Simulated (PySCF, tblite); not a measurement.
# CoCl₃ (quintet): changes of charge

Aim: compute the changes of charge of CoCl₃ (quintet) (`[Cl][Co]([Cl])[Cl]`).

Computed with tblite 0.8.0 and PySCF 2.14.0 and routines of our own; the level stands in each step. Atoms count from 0.

## (1) The system as given

4 atoms, charge 0, multiplicity 5; geometry from: start built from the parent or by distance geometry.

## (2) Relaxing the molecule with GFN2-xTB

The job: settings as JSON, then the geometry in Å.

```
{"job": {"kind": "relax", "xc": "GFN2-xTB", "basis": "xTB"}, "charge": 0, "multiplicity": 5}
Co     0.016200    -0.006100    -0.006200
Cl     2.040300    -0.017400    -0.010400
Cl    -0.985200     1.781700    -0.012900
Cl    -1.050800    -1.748600    -0.016300
```

Run with:

```sh
$ OMP_NUM_THREADS=1 python redox_run.py task.json out
```

This one command runs all jobs of the session in turn.

Log:

```text
step      E/eV     max force
  0    -470.73963    0.268
  1    -470.74117    0.205
  2    -470.74363    0.049
  3    -470.74371    0.037
  4    -470.74379    0.021
  5    -470.74382    0.014
  6    -470.74383    0.012
  7    -470.74384    0.013
  8    -470.74386    0.019
  9    -470.74389    0.023
 10    -470.74393    0.019
 11    -470.74395    0.009
```

Along the way:

```tsv
step	energy from step 0 (eV)	largest force (eV/Å)
0	0.0000	0.2683
1	-0.0015	0.2054
2	-0.0040	0.0489
3	-0.0041	0.0373
4	-0.0042	0.0210
5	-0.0042	0.0144
6	-0.0042	0.0116
7	-0.0042	0.0127
8	-0.0042	0.0192
9	-0.0043	0.0227
10	-0.0043	0.0193
11	-0.0043	0.0090
```

Close pairs (by a distance rule), those that changed most:

```tsv
bond	before (Å)	after (Å)	change (Å)
Co0–Cl1	2.024	2.051	+0.027
Co0–Cl3	2.043	2.051	+0.008
Co0–Cl2	2.049	2.052	+0.003
```

The next job starts from the end point, and lists it.

## (3) Infrared spectrum with GFN2-xTB

The job: settings as JSON, then the geometry in Å.

```
{"job": {"kind": "ir", "xc": "GFN2-xTB", "basis": "xTB"}, "charge": 0, "multiplicity": 5}
Co     0.005597     0.002068    -0.012332
Cl     2.056055    -0.027850    -0.008314
Cl    -0.994165     1.794094    -0.010859
Cl    -1.047019    -1.758767    -0.014204
```

Log:

```text
mode    cm-1     km/mol
  1      83.9      6.91
  2      85.6      0.67
  3      85.8      0.70
  4     295.2      0.00
  5     326.3     13.54
  6     327.2     13.54
ZPE 7.202  H(298)-E 26.287  G(298)-E -77.324 kJ/mol  S 347.51 J/(mol K)
```

The strongest bands and the atoms that carry them (share of the mass-weighted mode):

```tsv
cm⁻¹	km/mol	atoms
84	6.9	Co0 64 %, Cl1 12 %, Cl3 12 %, Cl2 12 %
86	0.7	Cl1 43 %, Cl3 26 %, Co0 19 %, Cl2 12 %
86	0.7	Cl2 42 %, Cl3 28 %, Co0 19 %, Cl1 11 %
326	13.5	Co0 45 %, Cl2 33 %, Cl3 20 %
327	13.5	Co0 45 %, Cl1 36 %, Cl3 16 %
```

## (4) Optimising the geometry at BP86-D3(BJ)/def2-SVP

The job: settings as JSON, then the geometry in Å.

```
{"job": {"xc": "BP86", "basis": "def2-SVP", "d3": "d3bj", "grid": 1, "kind": "geom"}, "charge": 0, "multiplicity": 5}
Co     0.005597     0.002068    -0.012332
Cl     2.056055    -0.027850    -0.008314
Cl    -0.994165     1.794094    -0.010859
Cl    -1.047019    -1.758767    -0.014204
```

Log:

```text
step   0  E = -2763.22577110  max force = 0.022950
step   1  E = -2763.22836230  max force = 0.010435
step   2  E = -2763.22962725  max force = 0.001691
step   3  E = -2763.22967971  max force = 0.000260
step   4  E = -2763.22968261  max force = 0.000534
step   5  E = -2763.22968118  max force = 0.000341
optimisation converged
```

Wall time 2.2 min (1 thread of Arm Neoverse N1, shared host).

The steps of the relaxation:

```tsv
step	energy from step 0 (eV)	largest force component (eV/Å)
0	0.0000	1.1801
1	-0.0705	0.5366
2	-0.1049	0.0870
3	-0.1064	0.0134
4	-0.1064	0.0275
5	-0.1064	0.0175
```

Close pairs (by a distance rule), those that changed most:

```tsv
bond	before (Å)	after (Å)	change (Å)
Co0–Cl3	2.051	2.119	+0.068
Co0–Cl1	2.051	2.117	+0.067
Co0–Cl2	2.052	2.118	+0.066
```

The end geometry stands in the next job.

```tsv
at the end point	value
point group (found at 0.08 Å tolerance)	D3h
rotational constants (GHz, main isotopes)	2.178, 2.118, 1.074
dipole moment (D)	0.01
⟨S²⟩	6.004
```

## (5) Single point (CoCl3 (quintet)): BP86-D3(BJ)/ma-def2-SVP

Geometry: BP86-D3(BJ)/def2-SVP.

The job: settings as JSON, then the geometry in Å.

```
{"job": {"kind": "sp", "xc": "BP86", "basis": "ma-def2-SVP", "d3": "d3bj", "grid": 2}, "charge": 0, "multiplicity": 5}
Co    -0.005486    -0.000073    -0.010111
Cl     2.110374    -0.075311     0.002258
Cl    -0.965227     1.888175     0.008576
Cl    -1.122153    -1.800937    -0.049282
```

Log:

```text
coarse grid: 26512 points
cycle   1  E = -2742.6965835606  dE =  1.969e+01  |g| = 3.913e+00  |ddm| = 2.426e+01
cycle   2  E = -2707.1280956048  dE =  3.557e+01  |g| = 5.745e+00  |ddm| = 2.846e+01
cycle   3  E = -2756.4293204727  dE = -4.930e+01  |g| = 3.490e+00  |ddm| = 1.540e+01
cycle   4  E = -2762.9018651380  dE = -6.473e+00  |g| = 9.175e-01  |ddm| = 2.938e+00
cycle   5  E = -2762.8128842242  dE =  8.898e-02  |g| = 1.045e+00  |ddm| = 2.365e+00
cycle   6  E = -2763.0190721987  dE = -2.062e-01  |g| = 7.934e-01  |ddm| = 9.460e-01
cycle   7  E = -2763.1106631457  dE = -9.159e-02  |g| = 6.114e-01  |ddm| = 4.180e-01
cycle   8  E = -2763.1098413733  dE =  8.218e-04  |g| = 4.485e-01  |ddm| = 8.999e-01
cycle   9  E = -2763.2304275246  dE = -1.206e-01  |g| = 1.793e-01  |ddm| = 8.046e-01
cycle  10  E = -2763.2346521724  dE = -4.225e-03  |g| = 1.467e-01  |ddm| = 4.088e-01
cycle  11  E = -2763.2482608204  dE = -1.361e-02  |g| = 9.416e-02  |ddm| = 2.498e-01
cycle  12  E = -2763.2516351491  dE = -3.374e-03  |g| = 2.275e-02  |ddm| = 8.362e-02
cycle  13  E = -2763.2518694860  dE = -2.343e-04  |g| = 2.710e-03  |ddm| = 2.669e-02
cycle  14  E = -2763.2518727662  dE = -3.280e-06  |g| = 1.092e-03  |ddm| = 3.961e-03
final grid: 48528 points
cycle  15  E = -2763.2518243429  dE =  1.208e-05  |g| = 4.348e-03  |ddm| = 8.175e-03
cycle  16  E = -2763.2515056567  dE =  3.187e-04  |g| = 2.670e-02  |ddm| = 2.998e-02
cycle  17  E = -2763.2517733322  dE = -2.677e-04  |g| = 1.169e-02  |ddm| = 2.354e-02
cycle  18  E = -2763.2518375513  dE = -6.422e-05  |g| = 1.290e-04  |ddm| = 1.073e-02
cycle  19  E = -2763.2518375614  dE = -1.008e-08  |g| = 4.570e-05  |ddm| = 2.881e-04
cycle  20  E = -2763.2518375621  dE = -7.208e-10  |g| = 4.715e-05  |ddm| = 1.863e-04
converged SCF energy = -2763.2518375621
```

It took 99 s on 1 thread of Arm Neoverse N1, shared host.

## (6) Single point (CoCl3+ (quartet)): BP86-D3(BJ)/ma-def2-SVP

Geometry: BP86-D3(BJ)/def2-SVP, that of another charge or spin state.

The job: settings as JSON, then the geometry in Å.

```
{"job": {"kind": "sp", "xc": "BP86", "basis": "ma-def2-SVP", "d3": "d3bj", "grid": 2}, "charge": 1, "multiplicity": 4}
Co    -0.005486    -0.000073    -0.010111
Cl     2.110374    -0.075311     0.002258
Cl    -0.965227     1.888175     0.008576
Cl    -1.122153    -1.800937    -0.049282
```

Log:

```text
coarse grid: 26512 points
cycle   1  E = -2742.0056402343  dE =  2.039e+01  |g| = 3.931e+00  |ddm| = 2.420e+01
cycle   2  E = -2707.2529488233  dE =  3.475e+01  |g| = 5.716e+00  |ddm| = 2.797e+01
cycle   3  E = -2755.1833158307  dE = -4.793e+01  |g| = 3.569e+00  |ddm| = 1.449e+01
cycle   4  E = -2759.7672177117  dE = -4.584e+00  |g| = 1.864e+00  |ddm| = 3.438e+00
cycle   5  E = -2758.3424228729  dE =  1.425e+00  |g| = 2.553e+00  |ddm| = 5.065e+00
cycle   6  E = -2762.3500087210  dE = -4.008e+00  |g| = 8.879e-01  |ddm| = 4.229e+00
cycle   7  E = -2762.4520854619  dE = -1.021e-01  |g| = 9.943e-01  |ddm| = 1.364e+00
cycle   8  E = -2762.5342804539  dE = -8.219e-02  |g| = 6.470e-01  |ddm| = 1.342e+00
cycle   9  E = -2762.4145949049  dE =  1.197e-01  |g| = 7.041e-01  |ddm| = 1.743e+00
cycle  10  E = -2762.6338229532  dE = -2.192e-01  |g| = 4.882e-01  |ddm| = 1.673e+00
cycle  11  E = -2762.8101656639  dE = -1.763e-01  |g| = 1.987e-01  |ddm| = 1.312e+00
...
cycle  51  E = -2762.8592286795  dE = -2.869e-05  |g| = 1.783e-03  |ddm| = 1.640e-02
cycle  52  E = -2762.8592382650  dE = -9.586e-06  |g| = 2.237e-03  |ddm| = 2.545e-02
cycle  53  E = -2762.8592423640  dE = -4.099e-06  |g| = 5.718e-04  |ddm| = 1.612e-02
cycle  54  E = -2762.8592426667  dE = -3.027e-07  |g| = 2.441e-04  |ddm| = 3.225e-03
cycle  55  E = -2762.8592427788  dE = -1.121e-07  |g| = 1.966e-04  |ddm| = 3.141e-03
cycle  56  E = -2762.8592428916  dE = -1.129e-07  |g| = 1.293e-04  |ddm| = 3.830e-03
cycle  57  E = -2762.8592428563  dE =  3.538e-08  |g| = 3.729e-04  |ddm| = 1.997e-03
cycle  58  E = -2762.8592429697  dE = -1.134e-07  |g| = 7.009e-05  |ddm| = 3.371e-03
cycle  59  E = -2762.8592429842  dE = -1.448e-08  |g| = 7.907e-05  |ddm| = 2.609e-03
cycle  60  E = -2762.8592429911  dE = -6.954e-09  |g| = 3.233e-05  |ddm| = 1.120e-03
converged SCF energy = -2762.8592429911
```

Run time: 3.5 min. Hardware: 1 thread of Arm Neoverse N1, shared host.

## (7) Relaxing the molecule with GFN2-xTB

This step treats CoCl3+ (quartet).

The job: settings as JSON, then the geometry in Å.

```
{"job": {"kind": "relax", "xc": "GFN2-xTB", "basis": "xTB"}, "charge": 1, "multiplicity": 4}
Co     0.010800    -0.006200    -0.015400
Cl     2.099600    -0.066700    -0.020800
Cl    -0.947800     1.880600     0.011800
Cl    -1.124600    -1.786300    -0.069900
```

Log:

```text
step      E/eV     max force
  0    -457.06923    1.388
  1    -457.14179    1.266
  2    -457.26172    1.513
  3    -457.37268    0.454
  4    -457.38940    0.292
  5    -457.39502    0.312
  6    -457.40470    0.487
  7    -457.42274    1.191
  8    -457.44584    0.874
  9    -457.49026    0.292
 10    -457.49198    0.096
 11    -457.49225    0.036
 12    -457.49232    0.023
 13    -457.49235    0.023
 14    -457.49245    0.038
 15    -457.49268    0.070
 16    -457.49359    0.157
 17    -457.49277    0.391
 18    -457.49632    0.246
 19    -457.49883    0.258
 20    -457.37216    1.572
 21    -457.50446    0.218
 22    -457.50774    0.140
 23    -457.50979    0.119
 24    -457.51160    0.084
 25    -457.51196    0.058
 26    -457.51211    0.053
 27    -457.51228    0.046
 28    -457.51252    0.041
 29    -457.51267    0.036
 30    -457.51278    0.024
 31    -457.51283    0.010
 32    -457.51284    0.004
```

Relaxation path: (the energy doesn't fall at every step)

```tsv
step	energy from step 0 (eV)	largest force (eV/Å)
0	0.0000	1.3879
1	-0.0726	1.2659
2	-0.1925	1.5127
3	-0.3034	0.4539
4	-0.3202	0.2923
5	-0.3258	0.3124
6	-0.3355	0.4873
7	-0.3535	1.1912
8	-0.3766	0.8737
9	-0.4210	0.2923
10	-0.4228	0.0956
11	-0.4230	0.0355
12	-0.4231	0.0233
13	-0.4231	0.0234
14	-0.4232	0.0381
15	-0.4235	0.0702
16	-0.4244	0.1572
17	-0.4235	0.3913
18	-0.4271	0.2456
19	-0.4296	0.2584
20	-0.3029	1.5717
21	-0.4352	0.2185
22	-0.4385	0.1399
23	-0.4406	0.1193
24	-0.4424	0.0839
25	-0.4427	0.0576
26	-0.4429	0.0528
27	-0.4430	0.0460
28	-0.4433	0.0414
29	-0.4434	0.0357
30	-0.4436	0.0237
31	-0.4436	0.0105
32	-0.4436	0.0037
```

Distances of close pairs at the start and the end, largest changes first:

```tsv
bond	before (Å)	after (Å)	change (Å)
Co0–Cl2	2.117	1.964	-0.152
Co0–Cl3	2.112	1.964	-0.148
Co0–Cl1	2.090	1.960	-0.130
```

The end geometry stands in the next job.

## (8) Infrared spectrum with GFN2-xTB

The job: settings as JSON, then the geometry in Å.

```
{"job": {"kind": "ir", "xc": "GFN2-xTB", "basis": "xTB"}, "charge": 1, "multiplicity": 4}
Co    -0.166142     0.013884    -0.024051
Cl     1.791215    -0.082630    -0.021597
Cl    -0.701602     1.903304     0.017614
Cl    -0.885495    -1.813158    -0.066233
```

Log:

```text
mode    cm-1     km/mol
  1      75.2      0.80
  2     118.1      0.70
  3     124.4      0.01
  4     339.6      0.01
  5     421.9     11.88
  6     430.0      0.64
ZPE 9.027  H(298)-E 27.123  G(298)-E -76.218 kJ/mol  S 346.61 J/(mol K)
```

The strongest bands and the atoms that carry them (share of the mass-weighted mode):

```tsv
cm⁻¹	km/mol	atoms
75	0.8	Cl1 50 %, Cl3 18 %, Cl2 18 %, Co0 13 %
118	0.7	Co0 63 %, Cl3 15 %, Cl2 15 %
422	11.9	Co0 50 %, Cl3 25 %, Cl2 25 %
430	0.6	Cl1 54 %, Co0 43 %
```

## (9) Optimising the geometry at BP86-D3(BJ)/def2-SVP

This step treats CoCl3+ (quartet).

The job: settings as JSON, then the geometry in Å.

```
{"job": {"xc": "BP86", "basis": "def2-SVP", "d3": "d3bj", "grid": 1, "kind": "geom"}, "charge": 1, "multiplicity": 4}
Co    -0.166142     0.013884    -0.024051
Cl     1.791215    -0.082630    -0.021597
Cl    -0.701602     1.903304     0.017614
Cl    -0.885495    -1.813158    -0.066233
```

Log:

```text
step   0  E = -2762.84444774  max force = 0.036475
step   1  E = -2762.85337651  max force = 0.007689
step   2  E = -2762.85370776  max force = 0.001874
step   3  E = -2762.85370638  max force = 0.000562
step   4  E = -2762.85370669  max force = 0.000551
step   5  E = -2762.85371409  max force = 0.000201
optimisation converged
```

It took 2.3 min on 1 thread of Arm Neoverse N1, shared host.

Step by step:

```tsv
step	energy from step 0 (eV)	largest force component (eV/Å)
0	0.0000	1.8756
1	-0.2430	0.3954
2	-0.2520	0.0964
3	-0.2519	0.0289
4	-0.2519	0.0283
5	-0.2522	0.0103
```

Close pairs (by a distance rule), those that changed most:

```tsv
bond	before (Å)	after (Å)	change (Å)
Co0–Cl2	1.964	2.055	+0.090
Co0–Cl3	1.964	2.054	+0.090
Co0–Cl1	1.960	2.042	+0.082
```

The final coordinates are the input of the step that follows.

```tsv
at the end point	value
point group (found at 0.08 Å tolerance)	C2v
rotational constants (GHz, main isotopes)	2.781, 1.967, 1.152
⟨S²⟩	3.776
```

## (10) Single point (CoCl₃ (quintet)): BP86-D3(BJ)/ma-def2-SVP

Geometry: BP86-D3(BJ)/def2-SVP, that of another charge or spin state.

The job: settings as JSON, then the geometry in Å.

```
{"job": {"kind": "sp", "xc": "BP86", "basis": "ma-def2-SVP", "d3": "d3bj", "grid": 2}, "charge": 0, "multiplicity": 5}
Co    -0.131692     0.010668    -0.023968
Cl     1.910088    -0.026214    -0.020253
Cl    -0.851850     1.934901    -0.024390
Cl    -0.890663    -1.897896    -0.025530
```

Log:

```text
coarse grid: 26512 points
cycle   1  E = -2742.8058628689  dE =  1.968e+01  |g| = 3.989e+00  |ddm| = 2.707e+01
cycle   2  E = -2709.2786324637  dE =  3.353e+01  |g| = 5.994e+00  |ddm| = 3.195e+01
cycle   3  E = -2755.7249355664  dE = -4.645e+01  |g| = 3.600e+00  |ddm| = 1.714e+01
cycle   4  E = -2761.4467468816  dE = -5.722e+00  |g| = 1.623e+00  |ddm| = 3.184e+00
cycle   5  E = -2759.6783769421  dE =  1.768e+00  |g| = 2.398e+00  |ddm| = 4.405e+00
cycle   6  E = -2762.9969882991  dE = -3.319e+00  |g| = 5.748e-01  |ddm| = 3.593e+00
cycle   7  E = -2763.0896321502  dE = -9.264e-02  |g| = 5.954e-01  |ddm| = 1.069e+00
cycle   8  E = -2763.1467488348  dE = -5.712e-02  |g| = 4.472e-01  |ddm| = 4.144e-01
cycle   9  E = -2763.1615799547  dE = -1.483e-02  |g| = 3.987e-01  |ddm| = 3.480e-01
cycle  10  E = -2763.1919071305  dE = -3.033e-02  |g| = 2.070e-01  |ddm| = 7.090e-01
cycle  11  E = -2763.1952959343  dE = -3.389e-03  |g| = 2.184e-01  |ddm| = 9.240e-01
cycle  12  E = -2763.2241261514  dE = -2.883e-02  |g| = 2.959e-02  |ddm| = 5.266e-01
cycle  13  E = -2763.2202103450  dE =  3.916e-03  |g| = 1.576e-01  |ddm| = 7.735e-01
cycle  14  E = -2763.2227718313  dE = -2.561e-03  |g| = 1.400e-01  |ddm| = 3.440e-02
cycle  15  E = -2763.2216224682  dE =  1.149e-03  |g| = 1.718e-01  |ddm| = 3.375e-01
cycle  16  E = -2763.2233343889  dE = -1.712e-03  |g| = 1.620e-01  |ddm| = 3.521e-02
cycle  17  E = -2763.2249942646  dE = -1.660e-03  |g| = 1.482e-01  |ddm| = 5.731e-02
cycle  18  E = -2763.2259135776  dE = -9.193e-04  |g| = 1.495e-01  |ddm| = 1.154e-01
cycle  19  E = -2763.2259613441  dE = -4.777e-05  |g| = 1.472e-01  |ddm| = 4.463e-02
cycle  20  E = -2763.2267488081  dE = -7.875e-04  |g| = 1.486e-01  |ddm| = 8.117e-02
cycle  21  E = -2763.2316932181  dE = -4.944e-03  |g| = 9.626e-02  |ddm| = 2.910e-01
cycle  22  E = -2763.2379680045  dE = -6.275e-03  |g| = 5.203e-02  |ddm| = 3.266e-01
cycle  23  E = -2763.2399730691  dE = -2.005e-03  |g| = 3.041e-02  |ddm| = 1.088e-01
cycle  24  E = -2763.2421376782  dE = -2.165e-03  |g| = 1.554e-02  |ddm| = 2.764e-01
cycle  25  E = -2763.2425697101  dE = -4.320e-04  |g| = 9.537e-03  |ddm| = 8.916e-02
cycle  26  E = -2763.2428502587  dE = -2.805e-04  |g| = 8.734e-03  |ddm| = 1.345e-01
cycle  27  E = -2763.2429042858  dE = -5.403e-05  |g| = 3.315e-03  |ddm| = 3.217e-02
cycle  28  E = -2763.2429099368  dE = -5.651e-06  |g| = 2.362e-03  |ddm| = 8.736e-03
final grid: 48528 points
cycle  29  E = -2763.2427446160  dE =  1.121e-04  |g| = 1.756e-02  |ddm| = 1.700e-02
cycle  30  E = -2763.2343027414  dE =  8.442e-03  |g| = 1.521e-01  |ddm| = 1.123e-01
cycle  31  E = -2763.2428119459  dE = -8.509e-03  |g| = 8.481e-03  |ddm| = 1.010e-01
cycle  32  E = -2763.2428634925  dE = -5.155e-05  |g| = 1.123e-03  |ddm| = 1.268e-02
cycle  33  E = -2763.2428642741  dE = -7.816e-07  |g| = 2.116e-04  |ddm| = 3.208e-03
cycle  34  E = -2763.2428643615  dE = -8.740e-08  |g| = 3.169e-04  |ddm| = 1.857e-03
cycle  35  E = -2763.2428644178  dE = -5.630e-08  |g| = 1.744e-04  |ddm| = 1.540e-03
cycle  36  E = -2763.2428644401  dE = -2.227e-08  |g| = 3.207e-05  |ddm| = 4.106e-04
cycle  37  E = -2763.2428644412  dE = -1.119e-09  |g| = 9.154e-06  |ddm| = 1.365e-04
converged SCF energy = -2763.2428644412
```

It took 1.9 min on 1 thread of Arm Neoverse N1, shared host.

(Continued in part 2 of 4.)
